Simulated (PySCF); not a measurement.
# C₃H₂F₂OSi: core binding energies at several levels of theory

How much do the core binding energies of C₃H₂F₂OSi (`C#CC(=O)[SiH](F)F`) depend on the level of theory, and what does each level cost?

Computed with PySCF 2.14.0, with density-fitted response routines of our own, on a single molecule in the gas phase. Atoms count from 0, in the outputs and in this text.

### 1 Starting geometry

9 atoms, charge 0, multiplicity 1; geometry from: GFN2-xTB. The atoms were then displaced at random by about 0.01 Å, so the start is not that level's minimum.

Bonds of the start (Å): C0–C1 1.21, C1–C2 1.44, C2–O3 1.22, C2–Si4 1.91, Si4–F5 1.61, Si4–F6 1.60, C0–H7 1.07, Si4–H8 1.42.

### 2 Optimising the geometry at PBE0-D3(BJ)/def2-SVP

The job: settings as JSON, then the geometry in Å.

```
{"job": {"xc": "PBE0", "basis": "def2-SVP", "d3": "d3bj", "grid": 1, "shake": 0.01, "kind": "geom"}, "charge": 0, "multiplicity": 1}
C      2.061970     0.961910     0.284670
C      1.314120     0.120580    -0.149070
C      0.376890    -0.851840    -0.653560
O      0.760000    -1.951590    -1.022670
Si    -1.437240    -0.247160    -0.678100
F     -1.816320     0.259020     0.801530
F     -1.485340     1.121730    -1.497070
H      2.698040     1.738520     0.646940
H     -2.414300    -1.168340    -1.135270
```

Run with:

```
$ OMP_NUM_THREADS=1 python probes_run.py task.json out
```

This one command runs all jobs of the session in turn.

Log:

```text
step   0  E = -679.02606617  max force = 0.017437
step   1  E = -679.02945143  max force = 0.020563
step   2  E = -679.03037821  max force = 0.006384
step   3  E = -679.03057469  max force = 0.007431
step   4  E = -679.03072568  max force = 0.001427
step   5  E = -679.03077662  max force = 0.001459
step   6  E = -679.03080783  max force = 0.000912
step   7  E = -679.03081589  max force = 0.000326
optimisation converged
```

It took 41 s on 1 thread of Arm Neoverse V1, shared host; peak memory 0.46 GiB.

The steps of the relaxation:

| step | energy from step 0 (eV) | largest force component (eV/Å) |
| --- | --- | --- |
| 0 | 0.0000 | 0.8966 |
| 1 | -0.0921 | 1.0574 |
| 2 | -0.1173 | 0.3283 |
| 3 | -0.1227 | 0.3821 |
| 4 | -0.1268 | 0.0734 |
| 5 | -0.1282 | 0.0750 |
| 6 | -0.1290 | 0.0469 |
| 7 | -0.1292 | 0.0168 |

Close pairs (by a distance rule), those that changed most:

```
  bond  before (Å)  after (Å)  change (Å)
Si4–H8       1.419      1.475      +0.057
Si4–F6       1.596      1.612      +0.016
 C0–H7       1.067      1.076      +0.009
 C2–O3       1.222      1.214      -0.008
 C0–C1       1.206      1.214      +0.007
C2–Si4       1.912      1.919      +0.006
 C1–C2       1.442      1.447      +0.005
Si4–F5       1.609      1.612      +0.002
```

The next job starts from the end point, and lists it.

```
                         at the end point                value
  point group (found at 0.08 Å tolerance)                   Cs
rotational constants (GHz, main isotopes)  2.904, 1.568, 1.371
                        dipole moment (D)                 1.52
```

### 3 Core-electron binding energies: SCAN, X2C

The job: settings as JSON, then the geometry in Å.

```
{"job": {"kind": "xps"}, "charge": 0, "multiplicity": 1}
C      2.256203     0.723391     0.217555
C      1.388247    -0.033986    -0.164822
C      0.264334    -0.835995    -0.598076
O      0.355148    -1.999014    -0.934645
Si    -1.474723    -0.025987    -0.633707
F     -1.849690     0.474054     0.851759
F     -1.440468     1.280062    -1.577660
H      3.041054     1.377581     0.554736
H     -2.484985    -0.983739    -1.122168
```

Method: delta-SCF UKS SCAN, pcX-2 on the ionised atom, pcseg-1 elsewhere, spin-free X2C.

Log:

```text
ground state, core basis on atom 0 (C), 143 functions
  cycle   1  E = -680.39452613  |g| = 9.51e-01
  cycle   2  E = -679.63714332  |g| = 2.15e+00
  cycle   3  E = -680.52819614  |g| = 4.06e-01
  cycle   4  E = -680.56213841  |g| = 1.40e-01
  cycle   5  E = -680.56446123  |g| = 8.94e-02
  cycle   6  E = -680.56636147  |g| = 3.28e-02
  cycle   7  E = -680.56661357  |g| = 6.04e-03
  cycle   8  E = -680.56662341  |g| = 2.21e-03
  cycle   9  E = -680.56662538  |g| = 5.26e-04
  cycle  10  E = -680.56662464  |g| = 9.59e-05
  E(ground) = -680.59733756 Eh
hole in C 1s of atom 0
  cycle   1  E = -669.26862570  |g| = 1.50e+00
  cycle   2  E = -666.21505498  |g| = 2.58e+00
  cycle   3  E = -669.25193899  |g| = 1.07e+00
  cycle   4  E = -669.67477544  |g| = 6.43e-01
  cycle   5  E = -669.79654149  |g| = 3.30e-01
  cycle   6  E = -669.84624827  |g| = 5.70e-02
  cycle   7  E = -669.84780956  |g| = 3.50e-02
  cycle   8  E = -669.84837655  |g| = 1.53e-02
  cycle   9  E = -669.84863530  |g| = 9.40e-03
  cycle  10  E = -669.84884377  |g| = 8.30e-03
  cycle  11  E = -669.84895921  |g| = 3.91e-03
  cycle  12  E = -669.84899553  |g| = 1.91e-03
  cycle  13  E = -669.84900399  |g| = 1.01e-03
  cycle  14  E = -669.84900905  |g| = 6.38e-04
  cycle  15  E = -669.84901060  |g| = 5.52e-04
  cycle  16  E = -669.84901137  |g| = 2.42e-04
  E(ion) = -669.87864903 Eh   <S^2> = 0.8786   hole on atom = 1.000   binding energy = 291.670 eV
ground state, core basis on atom 1 (C), 143 functions
  cycle   1  E = -680.56754406  |g| = 6.42e-02
  cycle   2  E = -680.56580762  |g| = 8.59e-02
  cycle   3  E = -680.56693544  |g| = 5.56e-02
  cycle   4  E = -680.56776114  |g| = 1.18e-02
  cycle   5  E = -680.56779274  |g| = 3.61e-03
  cycle   6  E = -680.56779783  |g| = 7.55e-04
  cycle   7  E = -680.56779825  |g| = 2.32e-04
  E(ground) = -680.59898900 Eh
hole in C 1s of atom 1
  cycle   1  E = -669.27930119  |g| = 1.51e+00
  cycle   2  E = -667.85131545  |g| = 2.25e+00
  cycle   3  E = -669.51142187  |g| = 8.92e-01
  cycle   4  E = -669.73088809  |g| = 5.33e-01
  cycle   5  E = -669.82349630  |g| = 2.30e-01
  cycle   6  E = -669.84225513  |g| = 1.02e-01
  cycle   7  E = -669.84845288  |g| = 1.88e-02
  cycle   8  E = -669.84893087  |g| = 1.11e-02
  cycle   9  E = -669.84920265  |g| = 8.81e-03
  cycle  10  E = -669.84937892  |g| = 6.21e-03
  cycle  11  E = -669.84944112  |g| = 2.87e-03
  cycle  12  E = -669.84945116  |g| = 1.12e-03
  cycle  13  E = -669.84945367  |g| = 4.91e-04
  E(ion) = -669.87956032 Eh   <S^2> = 0.8639   hole on atom = 1.000   binding energy = 291.691 eV
ground state, core basis on atom 2 (C), 143 functions
  cycle   1  E = -680.56918174  |g| = 6.01e-02
  cycle   2  E = -680.56831970  |g| = 6.11e-02
  cycle   3  E = -680.56827186  |g| = 6.18e-02
  cycle   4  E = -680.56930519  |g| = 8.54e-03
  cycle   5  E = -680.56931990  |g| = 3.66e-03
  cycle   6  E = -680.56932319  |g| = 6.90e-04
  cycle   7  E = -680.56932371  |g| = 9.33e-05
  E(ground) = -680.59934464 Eh
hole in C 1s of atom 2
  cycle   1  E = -669.19291846  |g| = 1.51e+00
  cycle   2  E = -667.15598283  |g| = 2.36e+00
  cycle   3  E = -669.12868619  |g| = 1.05e+00
  cycle   4  E = -669.49335915  |g| = 7.40e-01
  cycle   5  E = -669.72387124  |g| = 2.63e-01
  cycle   6  E = -669.75273243  |g| = 1.08e-01
  cycle   7  E = -669.75677166  |g| = 4.26e-02
  cycle   8  E = -669.75760378  |g| = 1.82e-02
  cycle   9  E = -669.75779675  |g| = 9.12e-03
  cycle  10  E = -669.75788869  |g| = 6.44e-03
  cycle  11  E = -669.75798155  |g| = 5.10e-03
  cycle  12  E = -669.75810745  |g| = 5.28e-03
  cycle  13  E = -669.75829954  |g| = 4.86e-03
  cycle  14  E = -669.75847551  |g| = 3.40e-03
  cycle  15  E = -669.75851526  |g| = 2.75e-03
  cycle  16  E = -669.75851871  |g| = 1.61e-03
  cycle  17  E = -669.75853185  |g| = 2.12e-03
  cycle  18  E = -669.75853484  |g| = 4.76e-04
  E(ion) = -669.78826874 Eh   <S^2> = 0.8892   hole on atom = 1.000   binding energy = 294.184 eV
ground state, core basis on atom 3 (O), 143 functions
  cycle   1  E = -680.59078485  |g| = 9.73e-02
  cycle   2  E = -680.58865599  |g| = 1.09e-01
  cycle   3  E = -680.58935911  |g| = 9.18e-02
  cycle   4  E = -680.59103124  |g| = 1.23e-02
  cycle   5  E = -680.59106712  |g| = 3.65e-03
  cycle   6  E = -680.59106985  |g| = 6.89e-04
  cycle   7  E = -680.59107024  |g| = 1.12e-04
  E(ground) = -680.61903564 Eh
hole in O 1s of atom 3
  cycle   1  E = -659.95165921  |g| = 2.22e+00
  cycle   2  E = -658.59357793  |g| = 2.53e+00
  cycle   3  E = -660.18710679  |g| = 1.00e+00
  cycle   4  E = -660.41918788  |g| = 7.63e-01
  cycle   5  E = -660.76089590  |g| = 2.62e-01
  cycle   6  E = -660.79335220  |g| = 1.15e-01
  cycle   7  E = -660.80053202  |g| = 2.48e-02
  cycle   8  E = -660.80081091  |g| = 1.01e-02
  cycle   9  E = -660.80085624  |g| = 4.56e-03
  cycle  10  E = -660.80086871  |g| = 2.12e-03
  cycle  11  E = -660.80087356  |g| = 1.04e-03
  cycle  12  E = -660.80087731  |g| = 6.01e-04
  cycle  13  E = -660.80088015  |g| = 2.80e-04
  E(ion) = -660.83062448 Eh   <S^2> = 0.7746   hole on atom = 1.000   binding energy = 538.470 eV
ground state, core basis on atom 4 (Si), 154 functions
  cycle   1  E = -680.67373180  |g| = 3.01e-01
  cycle   2  E = -680.66687948  |g| = 2.05e-01
  cycle   3  E = -680.65475789  |g| = 3.10e-01
  cycle   4  E = -680.67503675  |g| = 3.36e-02
  cycle   5  E = -680.67516860  |g| = 1.91e-02
  cycle   6  E = -680.67525526  |g| = 4.96e-03
  cycle   7  E = -680.67525951  |g| = 1.69e-03
  cycle   8  E = -680.67526265  |g| = 4.30e-04
  E(ground) = -680.66399870 Eh
hole in Si 1s of atom 4
  cycle   1  E = -611.65624706  |g| = 4.35e+00
  cycle   2  E = -607.65735926  |g| = 3.23e+00
  cycle   3  E = -586.96451299  |g| = 5.20e+00
  cycle   4  E = -611.70303026  |g| = 1.44e+00
  cycle   5  E = -612.26808217  |g| = 1.08e+00
  cycle   6  E = -612.61665844  |g| = 4.25e-01
  cycle   7  E = -612.66766268  |g| = 2.55e-01
  cycle   8  E = -612.68805335  |g| = 1.10e-01
  cycle   9  E = -612.69489410  |g| = 3.45e-02
  cycle  10  E = -612.69551594  |g| = 5.17e-03
  cycle  11  E = -612.69553065  |g| = 1.63e-03
  cycle  12  E = -612.69553274  |g| = 9.18e-04
  cycle  13  E = -612.69553209  |g| = 3.86e-04
  E(ion) = -612.69453935 Eh   <S^2> = 0.7521   hole on atom = 1.000   binding energy = 1849.543 eV
hole in Si 2p of atom 4
  cycle   1  E = -676.32423132  |g| = 1.24e+00
  cycle   2  E = -675.39746348  |g| = 1.67e+00
  cycle   3  E = -676.42886365  |g| = 6.07e-01
  cycle   4  E = -676.56868900  |g| = 3.70e-01
  cycle   5  E = -676.61565610  |g| = 1.92e-01
  cycle   6  E = -676.63399943  |g| = 5.83e-02
  cycle   7  E = -676.63521139  |g| = 3.61e-02
  cycle   8  E = -676.63570728  |g| = 1.64e-02
  cycle   9  E = -676.63583521  |g| = 4.17e-03
  cycle  10  E = -676.63584160  |g| = 1.70e-03
  cycle  11  E = -676.63584181  |g| = 3.02e-04
  E(ion) = -676.63676505 Eh   <S^2> = 0.7525   hole on atom = 1.003   binding energy = 109.587 eV
  2p3/2 = 109.429 eV   2p1/2 = 110.058 eV
ground state, core basis on atom 5 (F), 143 functions
  cycle   1  E = -680.60850085  |g| = 1.25e-01
  cycle   2  E = -680.60766825  |g| = 9.46e-02
  cycle   3  E = -680.60810415  |g| = 7.52e-02
  cycle   4  E = -680.60886882  |g| = 2.09e-02
  cycle   5  E = -680.60896438  |g| = 4.69e-03
  cycle   6  E = -680.60896870  |g| = 9.74e-04
  cycle   7  E = -680.60897045  |g| = 5.78e-04
  cycle   8  E = -680.60896882  |g| = 8.73e-05
  E(ground) = -680.64158629 Eh
hole in F 1s of atom 5
  cycle   1  E = -654.23645115  |g| = 2.58e+00
  cycle   2  E = -653.85988430  |g| = 2.27e+00
  cycle   3  E = -654.75962654  |g| = 9.03e-01
  cycle   4  E = -654.73225696  |g| = 9.24e-01
  cycle   5  E = -655.11390995  |g| = 1.80e-01
  cycle   6  E = -655.11579217  |g| = 1.70e-01
  cycle   7  E = -655.12770252  |g| = 6.23e-02
  cycle   8  E = -655.12972588  |g| = 1.53e-02
  cycle   9  E = -655.12982246  |g| = 5.14e-03
  cycle  10  E = -655.12983364  |g| = 1.64e-03
  cycle  11  E = -655.12983428  |g| = 5.32e-04
  cycle  12  E = -655.12983560  |g| = 1.11e-04
  E(ion) = -655.16953299 Eh   <S^2> = 0.7569   hole on atom = 1.000   binding energy = 693.130 eV
```

It took 43 s on 1 thread of Arm Neoverse V1, shared host; peak memory 0.48 GiB.

The holes in one table. −ε is the ground-state orbital energy:

| hole | stands for | environment | ΔSCF (eV; 2p as the shell's mean) | −ε (eV) | ⟨S²⟩ |
| --- | --- | --- | --- | --- | --- |
| C1s on C0 | C0 | terminal alkyne carbon | 291.67 (doubtful) | 275.1 | 0.879 |
| C1s on C1 | C1 | alkyne carbon | 291.69 (doubtful) | 274.8 | 0.864 |
| C1s on C2 | C2 | carbonyl carbon | 294.18 (doubtful) | 277.2 | 0.889 |
| O1s on O3 | O3 | carbonyl oxygen | 538.47 | 517.6 | 0.775 |
| Si1s on Si4 | Si4 | silicon bonded to C, 2 F, H | 1849.54 | 1795.9 | 0.752 |
| Si2p on Si4 | Si4 | silicon bonded to C, 2 F, H | 109.64 | 98.5 | 0.752 |
| F1s on F5 | F5, F6 | fluorine bonded to Si | 693.13 | 667.2 | 0.757 |

Each hole run stands for the others of its class of like atoms.

Doubtful: the ion did not converge, its hole moved, or its ⟨S²⟩ is well above 0.75.

With the spin-orbit splitting: Si4 2p3/2 109.43, 2p1/2 110.06 eV. The table gives each 2p level as the mean over the whole 2p shell (two parts 2p3/2, one part 2p1/2), which differs a little from the single hole in the log.

### 4 X-ray photoelectron lines: B3LYP, X2C

Settings changed since step 3:

```diff
@@ -1,2 +1,2 @@
-{"job": {"kind": "xps"}, "charge": 0, "multiplicity": 1}
+{"job": {"kind": "xps", "xc": "B3LYP"}, "charge": 0, "multiplicity": 1}
 C      2.256203     0.723391     0.217555
```

Level: delta-SCF UKS B3LYP, pcX-2 on the ionised atom, pcseg-1 elsewhere, spin-free X2C.

Log:

```text
ground state, core basis on atom 0 (C), 143 functions
  cycle   1  E = -680.52545080  |g| = 1.01e+00
  cycle   2  E = -679.85152915  |g| = 2.11e+00
  cycle   3  E = -680.70354100  |g| = 2.95e-01
  cycle   4  E = -680.71977145  |g| = 1.19e-01
  cycle   5  E = -680.72219621  |g| = 2.98e-02
  cycle   6  E = -680.72235629  |g| = 1.52e-02
  cycle   7  E = -680.72241067  |g| = 4.36e-03
  cycle   8  E = -680.72241430  |g| = 1.09e-03
  cycle   9  E = -680.72241447  |g| = 3.20e-04
  E(ground) = -680.72301541 Eh
hole in C 1s of atom 0
  cycle   1  E = -669.42853603  |g| = 1.51e+00
  cycle   2  E = -667.18571828  |g| = 2.36e+00
  cycle   3  E = -669.53033867  |g| = 9.84e-01
  cycle   4  E = -669.92281803  |g| = 4.38e-01
  cycle   5  E = -669.96537554  |g| = 2.67e-01
  cycle   6  E = -669.99574421  |g| = 5.48e-02
  cycle   7  E = -669.99704998  |g| = 2.39e-02
  cycle   8  E = -669.99732298  |g| = 7.44e-03
  cycle   9  E = -669.99738194  |g| = 3.05e-03
  cycle  10  E = -669.99741493  |g| = 1.97e-03
  cycle  11  E = -669.99742869  |g| = 1.42e-03
  cycle  12  E = -669.99742880  |g| = 3.66e-04
  E(ion) = -669.99806136 Eh   <S^2> = 0.7905   hole on atom = 1.000   binding energy = 291.841 eV
ground state, core basis on atom 1 (C), 143 functions
  cycle   1  E = -680.72357534  |g| = 4.63e-02
  cycle   2  E = -680.72303848  |g| = 5.15e-02
  cycle   3  E = -680.72342306  |g| = 3.29e-02
  cycle   4  E = -680.72369194  |g| = 4.10e-03
  cycle   5  E = -680.72369630  |g| = 1.00e-03
  cycle   6  E = -680.72369685  |g| = 2.27e-04
  E(ground) = -680.72427428 Eh
hole in C 1s of atom 1
  cycle   1  E = -669.43979096  |g| = 1.52e+00
  cycle   2  E = -668.33056172  |g| = 2.12e+00
  cycle   3  E = -669.73670142  |g| = 7.95e-01
  cycle   4  E = -669.94616494  |g| = 3.56e-01
  cycle   5  E = -669.98934711  |g| = 1.40e-01
  cycle   6  E = -669.99683773  |g| = 4.64e-02
  cycle   7  E = -669.99797612  |g| = 8.94e-03
  cycle   8  E = -669.99806120  |g| = 4.80e-03
  cycle   9  E = -669.99810299  |g| = 3.38e-03
  cycle  10  E = -669.99813504  |g| = 1.56e-03
  cycle  11  E = -669.99814189  |g| = 4.33e-04
  E(ion) = -669.99874125 Eh   <S^2> = 0.7858   hole on atom = 1.000   binding energy = 291.857 eV
ground state, core basis on atom 2 (C), 143 functions
  cycle   1  E = -680.72430285  |g| = 4.82e-02
  cycle   2  E = -680.72400891  |g| = 4.77e-02
  cycle   3  E = -680.72428525  |g| = 2.97e-02
  cycle   4  E = -680.72443553  |g| = 9.01e-03
  cycle   5  E = -680.72445513  |g| = 7.96e-04
  cycle   6  E = -680.72445594  |g| = 1.94e-04
  E(ground) = -680.72495184 Eh
hole in C 1s of atom 2
  cycle   1  E = -669.35335998  |g| = 1.51e+00
  cycle   2  E = -667.75014739  |g| = 2.24e+00
  cycle   3  E = -669.53505756  |g| = 8.12e-01
  cycle   4  E = -669.68086044  |g| = 6.87e-01
  cycle   5  E = -669.89949543  |g| = 1.49e-01
  cycle   6  E = -669.90565356  |g| = 8.20e-02
  cycle   7  E = -669.90831748  |g| = 2.92e-02
  cycle   8  E = -669.90874946  |g| = 6.85e-03
  cycle   9  E = -669.90879083  |g| = 4.48e-03
  cycle  10  E = -669.90882239  |g| = 2.47e-03
  cycle  11  E = -669.90886680  |g| = 1.59e-03
  cycle  12  E = -669.90889903  |g| = 8.52e-04
  cycle  13  E = -669.90891198  |g| = 5.23e-04
  cycle  14  E = -669.90891347  |g| = 2.64e-04
  E(ion) = -669.90943597 Eh   <S^2> = 0.7826   hole on atom = 1.000   binding energy = 294.305 eV
ground state, core basis on atom 3 (O), 143 functions
  cycle   1  E = -680.74590605  |g| = 7.65e-02
  cycle   2  E = -680.74420674  |g| = 1.05e-01
  cycle   3  E = -680.74596187  |g| = 4.04e-02
  cycle   4  E = -680.74625870  |g| = 3.44e-03
  cycle   5  E = -680.74626090  |g| = 9.80e-04
  cycle   6  E = -680.74626076  |g| = 4.82e-04
  E(ground) = -680.74672395 Eh
hole in O 1s of atom 3
  cycle   1  E = -660.11908542  |g| = 2.23e+00
  cycle   2  E = -659.07778321  |g| = 2.45e+00
  cycle   3  E = -660.60620981  |g| = 7.83e-01
  cycle   4  E = -660.66813405  |g| = 6.89e-01
  cycle   5  E = -660.95160605  |g| = 1.43e-01
  cycle   6  E = -660.96006462  |g| = 6.78e-02
  cycle   7  E = -660.96243994  |g| = 1.34e-02
  cycle   8  E = -660.96252099  |g| = 3.46e-03
  cycle   9  E = -660.96252975  |g| = 1.57e-03
  cycle  10  E = -660.96253120  |g| = 6.86e-04
  cycle  11  E = -660.96253211  |g| = 3.40e-04
  E(ion) = -660.96300532 Eh   <S^2> = 0.7618   hole on atom = 1.000   binding energy = 538.342 eV
ground state, core basis on atom 4 (Si), 154 functions
  cycle   1  E = -680.80356014  |g| = 1.76e-01
  cycle   2  E = -680.80252513  |g| = 1.03e-01
  cycle   3  E = -680.80158543  |g| = 1.20e-01
  cycle   4  E = -680.80434248  |g| = 1.82e-02
  cycle   5  E = -680.80439343  |g| = 4.80e-03
  cycle   6  E = -680.80439679  |g| = 5.46e-04
  cycle   7  E = -680.80439591  |g| = 3.69e-04
  E(ground) = -680.80431736 Eh
hole in Si 1s of atom 4
  cycle   1  E = -611.82476898  |g| = 4.39e+00
  cycle   2  E = -611.71416740  |g| = 2.25e+00
  cycle   3  E = -612.25478146  |g| = 1.15e+00
  cycle   4  E = -612.73136526  |g| = 6.12e-01
  cycle   5  E = -612.84954185  |g| = 2.59e-01
  cycle   6  E = -612.87795741  |g| = 9.26e-02
  cycle   7  E = -612.88099467  |g| = 2.20e-02
  cycle   8  E = -612.88105842  |g| = 1.85e-02
  cycle   9  E = -612.88122414  |g| = 3.08e-03
  cycle  10  E = -612.88122928  |g| = 8.06e-04
  cycle  11  E = -612.88122921  |g| = 2.36e-04
  E(ion) = -612.88114802 Eh   <S^2> = 0.7517   hole on atom = 1.000   binding energy = 1848.284 eV
hole in Si 2p of atom 4
  cycle   1  E = -676.46218567  |g| = 1.23e+00
  cycle   2  E = -676.32366757  |g| = 1.16e+00
  cycle   3  E = -676.66189002  |g| = 5.34e-01
  cycle   4  E = -676.76225972  |g| = 1.79e-01
  cycle   5  E = -676.77262435  |g| = 8.51e-02
  cycle   6  E = -676.77532576  |g| = 2.67e-02
  cycle   7  E = -676.77559475  |g| = 7.50e-03
  cycle   8  E = -676.77561673  |g| = 3.88e-03
  cycle   9  E = -676.77562439  |g| = 6.48e-04
  cycle  10  E = -676.77562472  |g| = 2.59e-04
  E(ion) = -676.77555159 Eh   <S^2> = 0.7525   hole on atom = 1.003   binding energy = 109.628 eV
  2p3/2 = 109.475 eV   2p1/2 = 110.100 eV
ground state, core basis on atom 5 (F), 143 functions
  cycle   1  E = -680.77131494  |g| = 8.66e-02
  cycle   2  E = -680.77103260  |g| = 5.96e-02
  cycle   3  E = -680.77126315  |g| = 4.42e-02
  cycle   4  E = -680.77155108  |g| = 1.17e-02
  cycle   5  E = -680.77158190  |g| = 2.73e-03
  cycle   6  E = -680.77158429  |g| = 3.57e-04
  E(ground) = -680.77199621 Eh
hole in F 1s of atom 5
  cycle   1  E = -654.41049430  |g| = 2.60e+00
  cycle   2  E = -654.36696776  |g| = 2.13e+00
  cycle   3  E = -655.20354072  |g| = 5.25e-01
  cycle   4  E = -655.09598318  |g| = 7.10e-01
  cycle   5  E = -655.30726848  |g| = 8.18e-02
  cycle   6  E = -655.30904470  |g| = 5.24e-02
  cycle   7  E = -655.30993556  |g| = 1.96e-02
  cycle   8  E = -655.31012139  |g| = 5.85e-03
  cycle   9  E = -655.31013710  |g| = 1.47e-03
  cycle  10  E = -655.31013792  |g| = 3.53e-04
  E(ion) = -655.31042630 Eh   <S^2> = 0.7546   hole on atom = 1.000   binding energy = 692.845 eV
```

Wall time 58 s (1 thread of Arm Neoverse V1, shared host); peak memory 0.63 GiB.

The holes in one table. −ε is the ground-state orbital energy:

```
       hole  stands for                  environment  ΔSCF (eV; 2p as the shell's mean)  −ε (eV)   ⟨S²⟩
  C1s on C0          C0       terminal alkyne carbon                             291.84    278.4  0.790
  C1s on C1          C1                alkyne carbon                             291.86    278.1  0.786
  C1s on C2          C2              carbonyl carbon                             294.31    280.5  0.783
  O1s on O3          O3              carbonyl oxygen                             538.34    521.9  0.762
Si1s on Si4         Si4  silicon bonded to C, 2 F, H                            1848.28   1805.4  0.752
Si2p on Si4         Si4  silicon bonded to C, 2 F, H                             109.68    101.1  0.753
  F1s on F5      F5, F6        fluorine bonded to Si                             692.84    672.6  0.755
```

Each hole run stands for the others of its class of like atoms.

With the spin-orbit splitting: Si4 2p3/2 109.48, 2p1/2 110.10 eV. The table gives each 2p level as the mean over the whole 2p shell (two parts 2p3/2, one part 2p1/2), which differs a little from the single hole in the log.

(Part 1 of 4 ends here.)
